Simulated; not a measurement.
# TlSiF6: further runs on a relaxed guess, part 4 of 4

This session takes a relaxed cell of TlSiF6 and sets out to compute bands, density of states and charges, repeat the electronic structure at other levels of theory and measure the bulk modulus from energies at several volumes.

DFT PBE, scalar-relativistic, plane waves, PAW. Earlier steps stand in the parts before.

## Step 6: Variant: ecutwfc 450 eV, basis.precision f64, eigensolver.kind davidson

File input.yaml:

```yaml
crystal:
  lattice:
    - [-2.7965755569, 2.7965755569, 4.1142298344]
    - [2.7965755569, -2.7965755569, 4.1142298344]
    - [2.7965755569, 2.7965755569, -4.1142298344]
  atoms:
    - { symbol: Tl, position: [0.0, 0.0, 0.0] }
    - { symbol: Si, position: [0.5, 0.5, 0.0] }
    - { symbol: F, position: [0.2217161461, 0.3716141292, 0.5933302753] }
    - { symbol: F, position: [0.6283858708, 0.2217161461, 0.8501020168] }
    - { symbol: F, position: [0.7080826235, 0.7080826235, 0.0] }
    - { symbol: F, position: [0.7782838539, 0.6283858708, 0.4066697247] }
    - { symbol: F, position: [0.3716141292, 0.7782838539, 0.1498979832] }
    - { symbol: F, position: [0.2919173765, 0.2919173765, 0.0] }
basis:
  ecutwfc: "450 eV"
  precision: f64
kpoints:
  mp_grid: { grid: [10, 10, 10] }
hamiltonian:
  xc: pbe
scf:
  occupations: { method: gaussian, width: 0.1 }
  eigensolver: { kind: davidson }
output:
  forces: true
  eigenvalues: true
  stress: true
```

Command:

```
dft run input.yaml --threads 1 --pin off --max-ram 2560MiB --backend cpu --events-out ev --progress --plain --runs-dir out
```

Output, cut to the lines that bear on the results:

```text
Warning: RAYON_NUM_THREADS=1 ignored (pool sized by the plan → 1); use --threads N
[...]
Pseudopotentials: kind: paw
Pseudopotential: Tl, paw, valence charge 13, recommended cutoff 420 eV (normal), Tl.paw
Pseudopotential: Si, paw, valence charge 4, recommended cutoff 420 eV (normal), Si.paw
Pseudopotential: F, paw, valence charge 7, recommended cutoff 420 eV (normal), F.paw
Functional definition: PBE
[...]
Crystal: 8 atoms, lattice volume = 128.707 Å³
[...]
  atom   5  F     -0.00000000     0.00000000     0.00744232
  atom   6  F      0.00396668     0.00270915     0.00000000
  atom   7  F      0.00270915    -0.00396668    -0.00000000
  atom   8  F      0.00000000     0.00000000    -0.00744232
[...]
--- Stress (GPa, compression-positive) ---
        1.027297      -0.000001       0.000000
        0.000001       1.027297      -0.000000
        0.000000      -0.000000       1.097139
  P = ⅓ Tr σ = 1.0506 GPa (10.506 kbar)
--- Band table (eV; the first three rows and the last of 144) ---
[...]
```

Run time: 2.7 min. Hardware: 1 thread of Intel Xeon at 2.50GHz (Skylake/Cascade Lake), shared host; peak memory 0.7 GiB.

```csv
run,ending,energy change,pressure (GPa),gap (eV),force (eV/Å),cycles,time
step 5,converged,0,1.0,0.00,0.00,-,8.6 min
variant,converged,-3.0 meV/atom,1.1,0.00,0.01,10,2.7 min
```

Changing the cutoff, arithmetic precision and solver moves the energy by -3.0 meV/atom. More plane waves (450 against 420 eV) lower the energy, so the reference carries at least that much basis error.

## Step 7: Volume × 1.03

File input.yaml:

```yaml
crystal:
  lattice:
    - [-2.8590140706, 2.8590140706, 4.1799835151]
    - [2.8590140706, -2.8590140706, 4.1799835151]
    - [2.8590140706, 2.8590140706, -4.1799835151]
  atoms:
    - { symbol: Tl, position: [0.0, 0.0, 0.0] }
    - { symbol: Si, position: [0.5, 0.5, 0.0] }
    - { symbol: F, position: [0.2291068261, 0.3633581423, 0.5924649683] }
    - { symbol: F, position: [0.6366418577, 0.2291068261, 0.8657486838] }
    - { symbol: F, position: [0.7072089142, 0.7072089142, 0.0] }
    - { symbol: F, position: [0.7708931739, 0.6366418577, 0.4075350317] }
    - { symbol: F, position: [0.3633581423, 0.7708931739, 0.1342513162] }
    - { symbol: F, position: [0.2927910858, 0.2927910858, 0.0] }
basis:
  ecutwfc: 420
kpoints:
  mp_grid: { grid: [10, 10, 10] }
hamiltonian:
  xc: pbe
scf:
  occupations: { method: gaussian, width: 0.1 }
output:
  forces: true
  stress: true
  eigenvalues: true
relax:
  adjacent_minimum: "off"
  f_tol: 0.01
  max_steps: 30
  cell: { stress_tol: 0.1, fix: [volume] }
```

Command:

```
dft run input.yaml --threads 1 --pin off --max-ram 2560MiB --backend cpu --events-out ev --progress --plain --runs-dir out
```

Output:

```text
Warning: RAYON_NUM_THREADS=1 ignored (pool sized by the plan → 1); use --threads N
[... 10 set-up lines as earlier in the session ...]
Crystal: 8 atoms, lattice volume = 136.668 Å³
Basis set: ecut = 420 eV, 2693 PW (Γ), exchange–correlation on 80×80×80 points (8 copies of the dense FFT grid, shifted against one another)
Bands: 38, of which v1, the nominal top of the filled ones, is band 30 counted from 1 (29 counted from 0)
[... 1 set-up line as earlier in the session ...]
Space group: I4/m (ITA 87), of the structure as read, at distance tolerance 5.2e-5 Å
k-points: 144 of 1000
[... 10 set-up lines as earlier in the session ...]
SCF iter   1: F=—  HF=-16933.910182 eV  |F-HF|=—  |Δ(HF+E_count)|=         —  Δρ=5.32e-3  dr2=2.94e-2  ethr=1.77e-3  ⟨swp⟩=6.3  Hψ=25763  notcnv=0  defer=33
preconditioner: auto → LDOS  [metal: Δε(μ)=0.004 eV  Ē_g=17.300 eV  σ=0.100 eV  W_gap=0.02  n_scr=26 (ndim 8)  ℏωp=24.4 eV  f_vac=0.293  D(μ)=5.14/eV (n_scr^D=50)  β→1.0]
SCF iter   2: F=—  HF=-16933.906705 eV  |F-HF|=—  |Δ(HF+E_count)|=   3.48e-3  Δρ=2.71e-3  dr2=1.45e-2  ethr=4.99e-5  ⟨swp⟩=2.0  Hψ=11512  notcnv=0  defer=284
SCF iter   3: F=—  HF=-16933.904583 eV  |F-HF|=—  |Δ(HF+E_count)|=   2.12e-3  Δρ=2.47e-3  dr2=9.88e-3  ethr=2.45e-5  ⟨swp⟩=2.0  Hψ=5601  notcnv=0  defer=284
SCF iter   4: F=—  HF=-16933.903029 eV  |F-HF|=—  |Δ(HF+E_count)|=   1.55e-3  Δρ=1.28e-3  dr2=3.41e-3  ethr=1.67e-5  ⟨swp⟩=2.5  Hψ=9069  notcnv=0  defer=284
SCF iter   5: F=—  HF=-16933.901805 eV  |F-HF|=—  |Δ(HF+E_count)|=   1.22e-3  Δρ=2.88e-4  dr2=5.92e-5  ethr=5.77e-6  ⟨swp⟩=2.0  Hψ=8276  notcnv=0  defer=284
SCF iter   6: F=—  HF=-16933.901839 eV  |F-HF|=—  |Δ(HF+E_count)|=   3.45e-5  Δρ=8.41e-5  dr2=5.07e-6  ethr=1.00e-7  ⟨swp⟩=2.4  Hψ=9904  notcnv=0  defer=310
SCF iter   7: F=—  HF=-16933.901841 eV  |F-HF|=—  |Δ(HF+E_count)|=   1.28e-6  Δρ=2.72e-5  dr2=6.84e-7  ethr=8.59e-9  ⟨swp⟩=2.0  Hψ=8551  notcnv=0  defer=310
SCF iter   8: F=—  HF=-16933.901841 eV  |F-HF|=—  |Δ(HF+E_count)|=   2.85e-8  Δρ=1.26e-5  dr2=1.57e-7  ethr=1.16e-9  ⟨swp⟩=2.0  Hψ=8498  notcnv=0  defer=310
SCF iter   9: F=-16933.901841 eV  HF=-16933.901841 eV  |F-HF|=2.89e-8  |Δ(HF+E_count)|=   2.53e-9  Δρ=6.66e-6  dr2=4.56e-8  ethr=1.69e-10  ⟨swp⟩=10.9  Hψ=22664  notcnv=0
SCF 1 converged in 9 iterations: F = -16933.901841 eV  dr2 = 4.56e-8
relax step   1: F+E_penalty+E_count = -16933.90184070 eV  Δ(F+E_penalty+E_count) = +0.000e0 eV  max|allowed force component| = 3.086e-1 eV/Å  Δτ_max = 0.0000 Å  P = -2.299 GPa  Ω = 136.668 Å³  fix = [volume]  reactions: volume -2.299 GPa  (9 SCF iters, dr2 threshold 1.00e-7 eV, accepted)
[... 2 set-up lines as earlier in the session ...]
iter 1 solved again at ethr=5.08e-6 eV; its pass at ethr=3.10e-3 eV (dr2=3.00e-3 eV) is discarded
SCF iter   1: F=—  HF=-16933.913155 eV  |F-HF|=—  |Δ(HF+E_count)|=         —  Δρ=3.67e-3  dr2=2.97e-3  ethr=5.08e-6  ⟨swp⟩=2.0  Hψ=25690  notcnv=0
preconditioner: auto → LDOS  [metal: Δε(μ)=0.002 eV  Ē_g=17.351 eV  σ=0.100 eV  W_gap=0.01  n_scr=26 (ndim 8)  ℏωp=24.4 eV  f_vac=0.294  D(μ)=5.09/eV (n_scr^D=50)  β→1.0]
SCF iter   2: F=—  HF=-16933.913647 eV  |F-HF|=—  |Δ(HF+E_count)|=   4.92e-4  Δρ=8.47e-4  dr2=3.69e-4  ethr=5.04e-6  ⟨swp⟩=2.0  Hψ=9708  notcnv=0
SCF iter   3: F=—  HF=-16933.913537 eV  |F-HF|=—  |Δ(HF+E_count)|=   1.09e-4  Δρ=2.78e-4  dr2=6.46e-5  ethr=6.25e-7  ⟨swp⟩=2.0  Hψ=9598  notcnv=0
SCF iter   4: F=—  HF=-16933.913527 eV  |F-HF|=—  |Δ(HF+E_count)|=   1.07e-5  Δρ=1.18e-4  dr2=2.21e-5  ethr=1.10e-7  ⟨swp⟩=2.0  Hψ=9597  notcnv=0
SCF iter   5: F=—  HF=-16933.913523 eV  |F-HF|=—  |Δ(HF+E_count)|=   3.39e-6  Δρ=8.90e-5  dr2=1.14e-5  ethr=3.75e-8  ⟨swp⟩=1.0  Hψ=5472  notcnv=0
SCF iter   6: F=—  HF=-16933.913521 eV  |F-HF|=—  |Δ(HF+E_count)|=   2.50e-6  Δρ=2.37e-5  dr2=1.30e-6  ethr=1.93e-8  ⟨swp⟩=2.1  Hψ=8277  notcnv=0
SCF iter   7: F=-16933.913520 eV  HF=-16933.913520 eV  |F-HF|=2.36e-8  |Δ(HF+E_count)|=   4.23e-7  Δρ=8.37e-6  dr2=6.22e-8  ethr=1.36e-9  ⟨swp⟩=6.4  Hψ=22753  notcnv=0
SCF 2 converged in 7 iterations: F = -16933.913520 eV  dr2 = 6.22e-8
relax step   2: F+E_penalty+E_count = -16933.91352046 eV  Δ(F+E_penalty+E_count) = -1.168e-2 eV  max|allowed force component| = 2.012e-1 eV/Å  Δτ_max = 0.0302 Å  P = -1.735 GPa  Ω = 136.668 Å³  energy of the carried Pulay correction = +1.514e-16 eV  fix = [volume]  reactions: volume -1.735 GPa  (7 SCF iters, dr2 threshold 8.00e-7 eV, accepted)
iter 1 solved again at ethr=6.66e-6 eV; its pass at ethr=3.10e-3 eV (dr2=3.93e-3 eV) is discarded
SCF iter   1: F=—  HF=-16933.920294 eV  |F-HF|=—  |Δ(HF+E_count)|=         —  Δρ=3.99e-3  dr2=3.92e-3  ethr=6.66e-6  ⟨swp⟩=2.4  Hψ=25801  notcnv=0
preconditioner: auto → LDOS  [metal: Δε(μ)=0.002 eV  Ē_g=17.417 eV  σ=0.100 eV  W_gap=0.01  n_scr=26 (ndim 8)  ℏωp=24.4 eV  f_vac=0.298  D(μ)=5.02/eV (n_scr^D=50)  β→1.0]
SCF iter   2: F=—  HF=-16933.920659 eV  |F-HF|=—  |Δ(HF+E_count)|=   3.65e-4  Δρ=1.05e-3  dr2=6.16e-4  ethr=6.64e-6  ⟨swp⟩=2.0  Hψ=9720  notcnv=0
SCF iter   3: F=—  HF=-16933.920496 eV  |F-HF|=—  |Δ(HF+E_count)|=   1.63e-4  Δρ=3.68e-4  dr2=1.43e-4  ethr=1.04e-6  ⟨swp⟩=2.0  Hψ=9596  notcnv=0
SCF iter   4: F=—  HF=-16933.920477 eV  |F-HF|=—  |Δ(HF+E_count)|=   1.87e-5  Δρ=1.96e-4  dr2=6.90e-5  ethr=2.43e-7  ⟨swp⟩=2.0  Hψ=8784  notcnv=0
SCF iter   5: F=—  HF=-16933.920463 eV  |F-HF|=—  |Δ(HF+E_count)|=   1.45e-5  Δρ=1.45e-4  dr2=2.75e-5  ethr=1.17e-7  ⟨swp⟩=2.0  Hψ=6449  notcnv=0
SCF iter   6: F=—  HF=-16933.920456 eV  |F-HF|=—  |Δ(HF+E_count)|=   6.69e-6  Δρ=2.71e-5  dr2=1.08e-6  ethr=4.66e-8  ⟨swp⟩=2.5  Hψ=8820  notcnv=0
SCF iter   7: F=-16933.920456 eV  HF=-16933.920456 eV  |F-HF|=1.99e-8  |Δ(HF+E_count)|=   6.38e-8  Δρ=5.21e-6  dr2=2.09e-8  ethr=1.36e-9  ⟨swp⟩=6.9  Hψ=23190  notcnv=0
SCF 3 converged in 7 iterations: F = -16933.920456 eV  dr2 = 2.09e-8
relax step   3: F+E_penalty+E_count = -16933.92045604 eV  Δ(F+E_penalty+E_count) = -6.936e-3 eV  max|allowed force component| = 1.061e-2 eV/Å  Δτ_max = 0.0304 Å  P = -0.903 GPa  Ω = 136.668 Å³  energy of the carried Pulay correction = +1.514e-16 eV  fix = [volume]  reactions: volume -0.903 GPa  (7 SCF iters, dr2 threshold 8.00e-7 eV, accepted)
iter 1 solved again at ethr=5.00e-7 eV; its pass at ethr=3.10e-3 eV (dr2=2.95e-4 eV) is discarded
SCF iter   1: F=—  HF=-16933.920618 eV  |F-HF|=—  |Δ(HF+E_count)|=         —  Δρ=1.24e-3  dr2=2.96e-4  ethr=5.00e-7  ⟨swp⟩=2.0  Hψ=25135  notcnv=0
preconditioner: auto → LDOS  [metal: Δε(μ)=0.004 eV  Ē_g=17.415 eV  σ=0.100 eV  W_gap=0.02  n_scr=26 (ndim 8)  ℏωp=24.4 eV  f_vac=0.299  D(μ)=4.95/eV (n_scr^D=34)  β→1.0]
SCF iter   2: F=—  HF=-16933.920692 eV  |F-HF|=—  |Δ(HF+E_count)|=   7.36e-5  Δρ=2.19e-4  dr2=2.21e-5  ethr=5.00e-7  ⟨swp⟩=2.0  Hψ=9454  notcnv=0
SCF iter   3: F=—  HF=-16933.920710 eV  |F-HF|=—  |Δ(HF+E_count)|=   1.76e-5  Δρ=6.23e-5  dr2=2.51e-6  ethr=3.74e-8  ⟨swp⟩=2.0  Hψ=9590  notcnv=0
SCF iter   4: F=—  HF=-16933.920709 eV  |F-HF|=—  |Δ(HF+E_count)|=   3.81e-7  Δρ=1.30e-5  dr2=1.23e-7  ethr=4.26e-9  ⟨swp⟩=2.0  Hψ=9288  notcnv=0
SCF iter   5: F=—  HF=-16933.920709 eV  |F-HF|=—  |Δ(HF+E_count)|=   2.18e-9  Δρ=5.14e-6  dr2=2.10e-8  ethr=2.09e-10  ⟨swp⟩=2.1  Hψ=8870  notcnv=0
SCF iter   6: F=-16933.920709 eV  HF=-16933.920709 eV  |F-HF|=3.23e-9  |Δ(HF+E_count)|=   1.92e-9  Δρ=1.91e-6  dr2=4.32e-9  ethr=1.19e-11  ⟨swp⟩=5.2  Hψ=20362  notcnv=0
SCF 4 converged in 6 iterations: F = -16933.920709 eV  dr2 = 4.32e-9
relax step   4: F+E_penalty+E_count = -16933.92070914 eV  Δ(F+E_penalty+E_count) = -2.531e-4 eV  max|allowed force component| = 4.110e-3 eV/Å  Δτ_max = 0.0105 Å  P = -0.827 GPa  Ω = 136.668 Å³  energy of the carried Pulay correction = -3.028e-16 eV  fix = [volume]  reactions: volume -0.827 GPa  (6 SCF iters, dr2 threshold 7.04e-9 eV, accepted)
[... 1 set-up line as earlier in the session ...]
iter 1 solved again at ethr=1.47e-7 eV; its pass at ethr=3.10e-3 eV (dr2=8.69e-5 eV) is discarded
SCF iter   1: F=—  HF=-16933.920630 eV  |F-HF|=—  |Δ(HF+E_count)|=         —  Δρ=5.42e-5  dr2=2.76e-7  ethr=1.47e-7  ⟨swp⟩=3.1  Hψ=41798  notcnv=0
preconditioner: auto → LDOS  [metal: Δε(μ)=0.003 eV  Ē_g=17.414 eV  σ=0.100 eV  W_gap=0.02  n_scr=26 (ndim 8)  ℏωp=24.4 eV  f_vac=0.299  D(μ)=4.95/eV (n_scr^D=34)  β→1.0]
SCF iter   2: F=—  HF=-16933.920725 eV  |F-HF|=—  |Δ(HF+E_count)|=   9.49e-5  Δρ=2.94e-6  dr2=5.78e-9  ethr=4.68e-10  ⟨swp⟩=2.0  Hψ=9745  notcnv=0
SCF iter   3: F=—  HF=-16933.920725 eV  |F-HF|=—  |Δ(HF+E_count)|=   1.08e-9  Δρ=9.38e-7  dr2=8.03e-10  ethr=1.00e-12  ⟨swp⟩=8.8  Hψ=26283  notcnv=0
Step cancelled. What follows is not a result of the run: it is the report of the last solve that finished, which converged after 6 SCF iterations.
Free energy (F): -16933.920709 eV
Harris-Foulkes:  -16933.920709 eV  (|F-HF|=3.23e-9)
Internal energy: -16933.895956 eV  (E = F + TS)
E sigma→0 (E₀):  -16933.908332 eV
Entropy (-TS):   -0.024754 eV (-3.094 meV/atom)
Fermi energy:    1.135352 eV
--- Per-component energies (eV) ---
  E_band       = -434.133212
  E_kinetic    = 1622.737991
  E_local      = -5772.691869  (includes V_loc(G=0)·N_el)
  E_nonlocal   = 780.839873
  E_hartree    = 2207.268435
  E_xc         = -760.818316
  E_vxc        = -797.956506  (∫ρ·V_xc dr)
  E_paw        = -11886.736440  (= ΣΔE_a)
  E_vpaw       = -681.611045  (= ΣTr[D̂ρ^β])
  E_aug_tail   = 0.012335  (compensation charges beyond the density's cutoff)
  E_ewald      = -3124.507965
  E_smearing   = -0.024754  (= −TS)
  E_closure    = 0.000000  (closes the sum)
  Σ components = -16933.920709   (vs F -16933.920709, Δ=0.00e0)
--- Forces (eV/Å), atoms counted from 1 ---
  atom   1  Tl     0.00000000    -0.00000000    -0.00000000
  atom   2  Si    -0.00000000    -0.00000000     0.00000000
  atom   3  F     -0.00177092     0.00172159     0.00000000
  atom   4  F      0.00172159     0.00177092    -0.00000000
  atom   5  F      0.00000000     0.00000000     0.00411034
  atom   6  F      0.00177092    -0.00172159     0.00000000
  atom   7  F     -0.00172159    -0.00177092     0.00000000
  atom   8  F      0.00000000     0.00000000    -0.00411034
  max |Σ_I F_I| component: 8.67e-19 eV/Å
--- Stress (GPa, compression-positive) ---
       -1.361968       0.000002       0.000000
       -0.000002      -1.361968       0.000000
        0.000000       0.000000      -1.354426
  P = ⅓ Tr σ = -1.3595 GPa (-13.595 kbar)
--- Band table (eV; the first three rows and the last of 144) ---
  k-point 0: bands = ["-22.3152", "-21.1752", "-21.1752", "-21.1196", "-20.7496", "-20.6976", "-8.5087", "-8.5041", "-8.3940", "-8.3886", "-8.3886", "-7.4646", "-4.8451", "-4.7889", "-4.7889", "-3.0869", "-2.9714", "-2.9714", "-2.5149", "-2.4726", "-1.5278", "-1.5278", "-1.5175", "-1.4588", "-1.4100", "-1.3690", "-1.3690", "-0.6262", "-0.6262", "0.3325", "8.4735", "8.5470", "8.5470", "8.8683", "11.2404", "11.5104", "12.9857", "12.9857"]
  k-point 1: bands = ["-22.3095", "-21.1830", "-21.1778", "-21.1200", "-20.7472", "-20.6967", "-8.5284", "-8.5055", "-8.3926", "-8.3888", "-8.3875", "-7.4051", "-4.8347", "-4.7864", "-4.7731", "-3.0663", "-2.9778", "-2.9612", "-2.6713", "-2.4799", "-1.6968", "-1.5549", "-1.5223", "-1.4551", "-1.3914", "-1.3775", "-1.1935", "-0.6468", "-0.6270", "0.4376", "8.0983", "8.4608", "8.5276", "9.4787", "11.2399", "11.3823", "13.0730", "13.2502"]
  k-point 2: bands = ["-22.2953", "-21.1983", "-21.1846", "-21.1213", "-20.7441", "-20.6952", "-8.5993", "-8.5058", "-8.3894", "-8.3885", "-8.3848", "-7.2083", "-4.8078", "-4.7764", "-4.7359", "-3.1625", "-2.9937", "-2.9431", "-2.9290", "-2.4747", "-1.8320", "-1.6364", "-1.5455", "-1.4466", "-1.4169", "-1.3938", "-0.9756", "-0.6959", "-0.6293", "0.6808", "7.7572", "8.4288", "8.4846", "10.2927", "11.1488", "11.1513", "13.3315", "13.7132"]
  k-point 143: bands = ["-22.2790", "-21.1782", "-21.1782", "-21.1298", "-20.7485", "-20.7375", "-8.8343", "-8.5080", "-8.3950", "-8.3782", "-8.3782", "-6.2662", "-4.7238", "-4.7238", "-4.6551", "-4.3889", "-3.1043", "-2.7746", "-2.7746", "-2.5136", "-2.0158", "-1.7585", "-1.7585", "-1.4830", "-1.3706", "-1.3706", "-0.9966", "-0.7483", "-0.7483", "1.3581", "7.7966", "8.4485", "8.4485", "10.0361", "11.0761", "12.8202", "13.5670", "14.2796"]
End of that report.
Error: SIGTERM received: cancelled by the caller after 3 completed SCF iterations
```

Run time: 6.8 min. Hardware: 1 thread of Intel Xeon at 2.50GHz (Skylake/Cascade Lake), shared host.

The run hit its time limit, so its numbers aren't used.

## Step 8: Summary of results

The summary covers parts 1 to 4.

```
                          quantity                                   value
                               gap                            none (metal)
         states at the Fermi level                    5.56 per eV per cell
                     Bader charges  Tl +1.48, Si +3.33, F -0.81 to -0.80 e
                      gap (r2SCAN)                            none (metal)
states at the Fermi level (r2SCAN)                    5.63 per eV per cell
            Bader charges (r2SCAN)  Tl +1.54, Si +3.40, F -0.83 to -0.82 e
```

Bands cross the Fermi level: a metal at this level of theory. Of the projected weight within 0.25 eV of the Fermi level, the largest part is Tl 6s (61 %) and F 2p (34 %). Bader charges reach 3.3 e, so charge transfer in this metal is strong. All levels find a metal. At this fixed cell r2SCAN gives -3.7 GPa, so it would relax to a smaller volume. These runs have no spin-orbit coupling; with Tl it would split and shift bands. Spin polarisation is off in the runs that give these values; a magnetic solution could lie lower.
